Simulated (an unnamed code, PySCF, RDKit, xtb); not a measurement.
# KGeHS2: from the formula to a structure, part 2 of 2

Given the formula KGeHS2 and nothing else, which arrangement of the atoms is the most stable in the gas at 400 K, and what are its properties?

xtb, the unnamed code and PySCF; isolated molecules.

**11. c978 at CCSD(T)/def2-TZVP**

Contents of input.yaml:

```yaml
crystal:
  periodic: [false, false, false]
  atoms:
    - {symbol: Ge, position_ang: [0.567275, 0.554748, -0.798456]}
    - {symbol: K, position_ang: [-1.564545, -1.195249, 1.176796]}
    - {symbol: S, position_ang: [-1.369304, 1.348675, -0.518336]}
    - {symbol: S, position_ang: [1.284165, -1.240415, 0.051554]}
    - {symbol: H, position_ang: [1.540427, 1.353531, -1.700077]}
basis:
  gaussian: {orbitals: def2-TZVP}
correlation: {method: ccsd_t, frozen_orbitals: {Ge: 9, H: 0, S: 5, K: 5}}
```

Command:

```bash
$ dft run input.yaml --threads 2 --pin off --max-ram 4350MiB --events-out events.jsonl --progress --plain --runs-dir runs
```

Output, cut to the lines that bear on the results:

```text
Warning: RAYON_NUM_THREADS=2 ignored (pool sized by the plan → 2); use --threads N
Functional definition: HF
  name "HF"
[...]
1140 factors; integrals over basis functions are off by at most 7.0e-4 eV
[...]
mean field -94432.17426366 eV, -3470.3183957629 hartree, gradient 7.7e-6 eV, S^2 0.000000; 0 other end points of the search recorded, 0 dependent functions left out
24 core orbitals not correlated: weight in the atoms' cores, before any rotation towards them, 1.000 or more for the frozen orbitals, at most 0.000 for the correlated occupied ones
reference -94432.17426366 eV, -3470.3183957629 hartree; 18, 18 occupied and 119, 119 virtual orbitals, 1140 factors
second order -20.20268976 eV of doubles, -0.00000000 eV of singles
cycle   1  -20.55938528 eV  change   -3.6e-1 eV  update   1.1e-1
[...]
cycle  10  -21.17834956 eV  change    2.0e-5 eV  update   1.6e-5
perturbative correction -0.93629763 eV, -0.0344083032 hartree
Total energy: -94454.28891085 eV, -3471.1310940572 hartree
```

Run time: 47 s. Hardware: 2 threads of Arm Neoverse V1, shared host; peak memory 1.2 GiB.

**12. Free energies and the winner**

Energies in kcal/mol from c978; G adds the thermal terms to the CCSD(T)/def2-TZVP energy. The columns left of the relaxed level are at the tight-binding geometries.

| label | SMILES | spin | GFN2-xTB | HF/STO-3G | r2SCAN-D4/def2-SVP | B3LYP-D3(BJ)/def2-SVP | HF/def2-TZVP | MP2/def2-TZVP | CCSD(T)/def2-TZVP | G | share at equilibrium | T1 |
| --- | --- | --- | --- | --- | --- | --- | --- | --- | --- | --- | --- | --- |
| c978 | [S]1[K][S][GeH]1 ‡ | singlet | 0.0 | 0.0 | 0.0 | 0.0 | 0.0 | 0.0 | 0.0 | 0.0 | 90.2 % | 0.014 |
| c069 | [S]1[K][SH][Ge]1 ‡ | singlet | -16.4 | 8.7 | 2.9 | -3.6 | 4.0 | 5.7 | 3.9 | 1.8 | 9.8 % | 0.015 |
| c509a | [SH][Ge][S][K] ‡ | singlet | -6.6 | 25.0 | 15.1 | 9.5 | 13.0 | 14.0 | 12.3 | 10.5 | < 0.1 % | 0.015 |

‡ marks the bonded skeleton alone, with all bonds drawn single: no Lewis structure was assigned that passes a check against the bond lengths.

Lowest found: c978, `[S]1[K][S][GeH]1` ‡, a singlet of point group C2v. Bond lengths: Ge1–S3 2.112 Å, K2–S3 3.063 Å, Ge1–S4 2.112 Å, K2–S4 3.063 Å, Ge1–H5 1.549 Å. Some angles: S3–K2–S4 75.5°, S3–Ge1–S4 125.3°, Ge1–S3–K2 79.6°, Ge1–S4–K2 79.6°, S3–Ge1–H5 117.4°.

```xyz
5

Ge    0.5673    0.5547   -0.7985
K    -1.5645   -1.1952    1.1768
S    -1.3693    1.3487   -0.5183
S     1.2842   -1.2404    0.0516
H     1.5404    1.3535   -1.7001
```

‡ marks the bonded skeleton alone, with all bonds drawn single: no Lewis structure was assigned that passes a check against the bond lengths.

**13. Density, orbitals and dipole (PBE0/def2-TZVPD)**

Edit input.yaml of step 11 so:

```diff
@@ -9,3 +9,7 @@
 basis:
-  gaussian: {orbitals: def2-TZVP}
-correlation: {method: ccsd_t, frozen_orbitals: {Ge: 9, H: 0, S: 5, K: 5}}
+  gaussian:
+    orbitals: def2-TZVPD
+output: {forces: true, orbitals: {seedname: orbitals}}
+hamiltonian:
+  xc: pbe0
+total_charge: 0
```

Command:

```bash
$ dft run input.yaml --threads 2 --pin off --max-ram 4350MiB --events-out events.jsonl --progress --plain --runs-dir runs
```

Output, cut to the lines that bear on the results:

```text
Warning: RAYON_NUM_THREADS=2 ignored (pool sized by the plan → 2); use --threads N
Functional definition: PBE0
  name "PBE0"
[...]
1482 factors; their error is unknown
[...]
mean field -94514.92176351 eV, -3473.3593102941 hartree, gradient 3.5e-5 eV, S^2 0.000000; 0 other end points of the search recorded, 0 dependent functions left out
[...]
reference -94514.92181299 eV, -3473.3593121124 hartree; 42, 42 occupied and 149, 149 virtual orbitals, 1482 factors
Total energy: -94514.92181299 eV, -3473.3593121124 hartree
Atom 0 at     0.567275     0.554748    -0.798456 Å, force    -0.184457    -0.151284     0.170875 eV/Å
Atom 1 at    -1.564545    -1.195249     1.176796 Å, force     0.040066     0.032841    -0.037090 eV/Å
Atom 2 at    -1.369304     1.348675    -0.518336 Å, force     0.399351    -0.200794    -0.034229 eV/Å
Atom 3 at     1.284165    -1.240415     0.051554 Å, force    -0.189140     0.373081    -0.160406 eV/Å
Atom 4 at     1.540427     1.353531    -1.700077 Å, force    -0.065820    -0.053845     0.060850 eV/Å
Dipole moment:    -0.945403    -0.776071     0.875958 e Å
```

Run time: 9.3 s. Hardware: 2 threads of Arm Neoverse V1, shared host; peak memory 0.68 GiB.

**14. Frequencies after a tight-binding relaxation (GFN2-xTB)**

Contents of start.xyz:

```xyz
5
c978
Ge     0.567275     0.554748    -0.798456
K     -1.564545    -1.195249     1.176796
S     -1.369304     1.348675    -0.518336
S      1.284165    -1.240415     0.051554
H      1.540427     1.353531    -1.700077
```

Command:

```bash
$ xtb start.xyz --gfn 2 --ohess tight
```

Output, cut to the lines that bear on the results:

```text
* xtb version 6.7.1
[...]
          :  # basis functions                  35          :
[...]
          :  # electrons                        18          :
[...]
          :  Hamiltonian                  GFN2-xTB          :
[...]
          :  net charge                          0          :
          :  unpaired electrons                  0          :
[...]
   *** convergence criteria satisfied after 12 iterations ***
[...]
   *** GEOMETRY OPTIMIZATION CONVERGED AFTER 6 ITERATIONS ***
[...]
   *** convergence criteria satisfied after 3 iterations ***
[...]
         ::                     SUMMARY                     ::
         :::::::::::::::::::::::::::::::::::::::::::::::::::::
         :: total energy              -9.251179910122 Eh    ::
         :: gradient norm              0.000009008983 Eh/a0 ::
         :: HOMO-LUMO gap              1.523837749098 eV    ::
         ::.................................................::
         :: SCC energy                -9.278384752768 Eh    ::
         :: -> isotropic ES            0.063874901283 Eh    ::
         :: -> anisotropic ES         -0.003094258690 Eh    ::
         :: -> anisotropic XC          0.004956623408 Eh    ::
         :: -> dispersion             -0.004387770139 Eh    ::
         :: repulsion energy           0.027204842646 Eh    ::
         :: add. restraining           0.000000000000 Eh    ::
         :: total charge               0.000000000000 e     ::
         :::::::::::::::::::::::::::::::::::::::::::::::::::::
[...]
         9        2.0000           -0.3579390              -9.7400 (HOMO)
        10                         -0.3019388              -8.2162 (LUMO)
[...]
     #   Z          covCN         q      C6AA      α(0)
     1  32          3.446     0.277   170.383    23.656
     2  19          2.184     0.683   153.991    39.316
     3  16          1.622    -0.473   162.113    21.436
     4  16          1.622    -0.473   162.113    21.436
     5   1          0.922    -0.014     3.309     2.845
[...]
          | TOTAL ENERGY               -9.251179910123 Eh   |
          | TOTAL ENTHALPY             -9.234650060309 Eh   |
          | TOTAL FREE ENERGY          -9.275244561842 Eh   |
          | GRADIENT NORM               0.000009043510 Eh/α |
[...]
```

**15. Electronic excitations (TD-B3LYP/def2-SVPD)**

An in-house driver calls PySCF's response routines at TD-B3LYP/def2-SVPD; it has no typed input.

Output:

```text
coarse grid: 29760 points
cycle   1  E = -3473.4427221606  dE = -3.735e-01  |g| = 6.660e-01  |ddm| = 2.622e+00
cycle   2  E = -3473.1721300243  dE =  2.706e-01  |g| = 1.178e+00  |ddm| = 2.253e+00
cycle   3  E = -3473.5493938343  dE = -3.773e-01  |g| = 1.119e-01  |ddm| = 1.567e+00
cycle   4  E = -3473.5541790161  dE = -4.785e-03  |g| = 3.827e-02  |ddm| = 2.208e-01
cycle   5  E = -3473.5547166143  dE = -5.376e-04  |g| = 6.660e-03  |ddm| = 5.455e-02
cycle   6  E = -3473.5547340568  dE = -1.744e-05  |g| = 1.606e-03  |ddm| = 1.159e-02
cycle   7  E = -3473.5547346612  dE = -6.044e-07  |g| = 2.243e-04  |ddm| = 2.328e-03
final grid: 54584 points
cycle   8  E = -3473.5547075932  dE = -8.417e-08  |g| = 3.305e-04  |ddm| = 1.792e-03
cycle   9  E = -3473.5547074747  dE =  1.185e-07  |g| = 6.429e-04  |ddm| = 1.364e-03
cycle  10  E = -3473.5547076337  dE = -1.590e-07  |g| = 5.832e-05  |ddm| = 9.272e-04
cycle  11  E = -3473.5547076344  dE = -7.012e-10  |g| = 1.385e-05  |ddm| = 7.274e-05
converged SCF energy = -3473.5547076344

Static polarisability (au): isotropic 98.609, principal 70.319 100.239 125.270

Singlet excitations
state   eV       nm        f      main configurations
  1   3.4656    357.8   0.00000   H-1->L 0.99
  2   3.7761    328.3   0.00017   H-2->L 1.00
  3   3.8761    319.9   0.01767   H-1->L+1 0.56, H->L 0.40
  4   3.9210    316.2   0.00000   H->L+1 0.98
  5   4.1866    296.1   0.07048   H->L 0.47, H-1->L+1 0.43
  6   4.3203    287.0   0.12220   H-2->L+1 0.99
  7   4.5800    270.7   0.00000   H->L+2 0.96
  8   4.7619    260.4   0.06463   H-1->L+2 0.88

Triplet excitations (Tamm-Dancoff, eV): 3.0176 3.2584 3.5710
```

The roots found:

```
excited state  energy (eV)  strength
            1        3.466    0.0000
            2        3.776    0.0002
            3        3.876    0.0177
            4        3.921    0.0000
            5        4.187    0.0705
            6        4.320    0.1222
            7        4.580    0.0000
            8        4.762    0.0646
```

**16. NMR shieldings (GIAO PBE0/pcSseg-1)**

An in-house driver calls PySCF's response routines at GIAO PBE0/pcSseg-1; it has no typed input.

Output:

```text
coarse grid: 29760 points
cycle   1  E = -3472.8768381319  dE = -4.487e-01  |g| = 1.022e+00  |ddm| = 2.444e+00
cycle   2  E = -3472.6186440414  dE =  2.582e-01  |g| = 1.430e+00  |ddm| = 2.045e+00
cycle   3  E = -3473.0014987106  dE = -3.829e-01  |g| = 1.965e-01  |ddm| = 1.578e+00
cycle   4  E = -3473.0141900661  dE = -1.269e-02  |g| = 5.736e-02  |ddm| = 3.405e-01
cycle   5  E = -3473.0153184449  dE = -1.128e-03  |g| = 4.805e-03  |ddm| = 7.793e-02
cycle   6  E = -3473.0153234211  dE = -4.976e-06  |g| = 1.796e-03  |ddm| = 8.436e-03
final grid: 54584 points
cycle   7  E = -3473.0153578389  dE = -3.812e-07  |g| = 1.579e-03  |ddm| = 4.542e-03
cycle   8  E = -3473.0153579760  dE = -1.371e-07  |g| = 1.446e-03  |ddm| = 3.809e-03
cycle   9  E = -3473.0153585612  dE = -5.851e-07  |g| = 2.400e-04  |ddm| = 1.884e-03
cycle  10  E = -3473.0153585792  dE = -1.805e-08  |g| = 2.499e-05  |ddm| = 3.327e-04
cycle  11  E = -3473.0153585794  dE = -1.719e-10  |g| = 6.263e-06  |ddm| = 3.478e-05
converged SCF energy = -3473.0153585794

GIAO shielding tensors (ppm)
atom      isotropic    diamagn.    paramagn.     s11        s22        s33       span
  0 Ge     795.430    2759.007   -1963.577    190.342   1093.862   1102.086    911.744
  1 K     1215.864    1327.513    -111.650   1170.351   1227.227   1250.013     79.663
  2 S      287.971    1058.426    -770.455    -83.879    373.324    574.468    658.348
  3 S      287.951    1058.393    -770.442    -83.899    373.272    574.480    658.379
  4 H       22.324      26.853      -4.529     15.800     16.792     34.380     18.580
```

Isotropic shieldings (absolute, not shifts):

```csv
atoms,shielding (ppm)
Ge1,795.4
K2,1215.9
S3,288.0
S4,288.0
H5,22.32
```

**17. The cation at the same geometry (PBE0/def2-TZVPD)**

Edit input.yaml of step 13 so:

```diff
@@ -9,7 +9,5 @@
 basis:
-  gaussian:
-    orbitals: def2-TZVPD
-output: {forces: true, orbitals: {seedname: orbitals}}
-hamiltonian:
-  xc: pbe0
-total_charge: 0
+  gaussian: {orbitals: def2-TZVPD}
+total_charge: 1
+magnetization: {spin_polarized: true, initial_magnetization: 1}
+hamiltonian: {xc: {name: PBE0}}
```

Command:

```bash
$ dft run input.yaml --threads 2 --pin off --max-ram 4350MiB --events-out events.jsonl --progress --plain --runs-dir runs
```

Output:

```text
Warning: RAYON_NUM_THREADS=2 ignored (pool sized by the plan → 2); use --threads N
[... 2 set-up lines as earlier in the session ...]
  parameter a = 0.25
  parameter kappa = 0.804
  parameter beta = 0.06672455060314922
  exchange = (1 - a)*pbe_x(kappa = kappa, mu = beta*pi^2/3) + a*exact_x
  correlation = pbe_c(beta = beta)
1482 factors; their error is unknown
mean field evaluation 1: about -94503.2205 eV, gradient 2.5e1 eV
mean field evaluation 2: about -94503.1993 eV, gradient 2.8e1 eV
mean field evaluation 4: about -94506.4967 eV, gradient 1.7e0 eV
mean field evaluation 8: about -94506.5146 eV, gradient 2.2e-1 eV
mean field evaluation 16: about -94506.8863 eV, gradient 5.2e-4 eV
mean field evaluation 32: about -94506.8863 eV, gradient 2.4e-5 eV
mean field -94506.88628717 eV, -3473.0640119853 hartree, gradient 8.9e-6 eV, S^2 0.806337; 6 other end points of the search recorded, 0 dependent functions left out
reference -94506.88634170 eV, -3473.0640139890 hartree; 42, 41 occupied and 149, 150 virtual orbitals, 1482 factors
Total energy: -94506.88634170 eV, -3473.0640139890 hartree
```

Run time: 55 s. Hardware: 2 threads of Arm Neoverse V1, shared host; peak memory 1.3 GiB.

Difference from the parent: 8.04 eV.

**18. The anion at the same geometry (PBE0/def2-TZVPD)**

Contents of input.yaml:

```yaml
crystal:
  periodic: [false, false, false]
  atoms:
    - symbol: Ge
      position_ang: [0.567275, 0.554748, -0.798456]
    - symbol: K
      position_ang: [-1.564545, -1.195249, 1.176796]
    - symbol: S
      position_ang: [-1.369304, 1.348675, -0.518336]
    - symbol: S
      position_ang: [1.284165, -1.240415, 0.051554]
    - symbol: H
      position_ang: [1.540427, 1.353531, -1.700077]
basis:
  gaussian: {orbitals: def2-TZVPD}
total_charge: -1
magnetization: {spin_polarized: true, initial_magnetization: 1}
hamiltonian: {xc: {name: PBE0}}
scf: {lower_state_search: "off"}
```

Command:

```bash
$ dft run input.yaml --threads 2 --pin off --max-ram 4350MiB --events-out events.jsonl --progress --plain --runs-dir runs
```

Output, cut to the lines that bear on the results:

```text
Warning: RAYON_NUM_THREADS=2 ignored (pool sized by the plan → 2); use --threads N
[... 2 set-up lines as earlier in the session ...]
[...]
1482 factors; their error is unknown
[...]
mean field -94515.39462059 eV, -3473.3766874711 hartree, gradient 1.9e-6 eV, S^2 0.750050; 0 other end points of the search recorded, 0 dependent functions left out
reference -94515.39466214 eV, -3473.3766889980 hartree; 43, 42 occupied and 148, 149 virtual orbitals, 1482 factors
Total energy: -94515.39466214 eV, -3473.3766889980 hartree
Checks for a lower state left out: stability, starts, cluster_reference, orbital_swaps, neighbouring_geometries, increment
```

Wall time 9.3 s (2 threads of Arm Neoverse V1, shared host); peak memory 0.78 GiB.

Parent less the species with the added electron: 0.47 eV.

**19. The triplet at the same geometry (PBE0/def2-TZVPD)**

Edit input.yaml of step 18 so:

```diff
@@ -15,5 +15,3 @@
   gaussian: {orbitals: def2-TZVPD}
-total_charge: -1
-magnetization: {spin_polarized: true, initial_magnetization: 1}
+magnetization: {spin_polarized: true, initial_magnetization: 2}
 hamiltonian: {xc: {name: PBE0}}
-scf: {lower_state_search: "off"}
```

Command:

```bash
$ dft run input.yaml --threads 2 --pin off --max-ram 4350MiB --events-out events.jsonl --progress --plain --runs-dir runs
```

Output, cut to the lines that bear on the results:

```text
Warning: RAYON_NUM_THREADS=2 ignored (pool sized by the plan → 2); use --threads N
[... 7 set-up lines as earlier in the session ...]
1482 factors; their error is unknown
mean field evaluation 1: about -94510.0513 eV, gradient 1.7e1 eV
mean field evaluation 2: about -94510.4586 eV, gradient 1.7e1 eV
mean field evaluation 4: about -94511.4757 eV, gradient 1.0e0 eV
mean field evaluation 8: about -94511.4814 eV, gradient 1.1e-1 eV
mean field evaluation 16: about -94511.8531 eV, gradient 3.0e-4 eV
mean field evaluation 32: about -94509.4307 eV, gradient 1.0e1 eV
mean field -94511.85312976 eV, -3473.2465400838 hartree, gradient 1.2e-5 eV, S^2 2.011911; 7 other end points of the search recorded, 0 dependent functions left out
reference -94511.85318021 eV, -3473.2465419376 hartree; 43, 41 occupied and 148, 150 virtual orbitals, 1482 factors
Total energy: -94511.85318021 eV, -3473.2465419376 hartree
```

It took 53 s on 2 threads of Arm Neoverse V1, shared host; peak memory 1.3 GiB.

It lies 3.07 eV above the singlet.

**20. Summary of results**

The summary covers parts 1 to 2.

```
                                                        quantity                                                                                value
                                          lowest structure found                                                     [S]1[K][S][GeH]1 ‡, singlet, C2v
                                                   next finalist                                [S]1[K][SH][Ge]1 ‡, singlet, 1.8 kcal/mol higher in G
                       share at equilibrium, among the finalists                                                                               90.2 %
                                                          funnel  44 starts, 14 minima at GFN2-xTB, 13 screening runs, 2 rescued, 3 relaxed, 3 ranked
harmonic wavenumbers, lowest and highest (B3LYP-D3(BJ)/def2-SVP)                                                                     80 and 2074 cm⁻¹
                             rotational constants, same geometry                                                       0.07475, 0.05591, 0.03199 cm⁻¹
                                 dipole moment (PBE0/def2-TZVPD)                                                                               7.23 D
                                   HOMO energy (PBE0/def2-TZVPD)                                                                             -6.25 eV
                                   LUMO energy (PBE0/def2-TZVPD)                                                                             -1.31 eV
                                 HOMO–LUMO gap (PBE0/def2-TZVPD)                                                                              4.94 eV
                          lowest excitation (TD-B3LYP/def2-SVPD)                                                                  3.47 eV (f = 0.000)
                    strongest of the states computed, same level                                                                  4.32 eV (f = 0.122)
             lowest triplet excitation, same level, Tamm-Dancoff                                                                              3.02 eV
                                      vertical ionisation energy                                                                              8.04 eV
                                      vertical electron affinity                                                                              0.47 eV
                                   vertical triplet less singlet                                                                             +3.07 eV
```

In words: The lowest structure found is `[S]1[K][S][GeH]1` ‡. Its margin of 1.8 kcal/mol is inside the likely error of CCSD(T)/def2-TZVP with harmonic terms (about 2 kcal/mol), so the order of the first two is not settled. HF/STO-3G, r2SCAN-D4/def2-SVP, HF/def2-TZVP and MP2/def2-TZVP already put its bonding pattern lowest among the structures in one piece; GFN2-xTB and B3LYP-D3(BJ)/def2-SVP favour the singlet [S]1[K][SH][Ge]1 ‡. Lowest found is not proven lowest: the search is finite, and each finalist counts with one conformer. Bonds to the alkali or alkaline-earth atom are largely ionic, and its place along soft bends is ill-defined.

‡ marks the bonded skeleton alone, with all bonds drawn single: no Lewis structure was assigned that passes a check against the bond lengths.
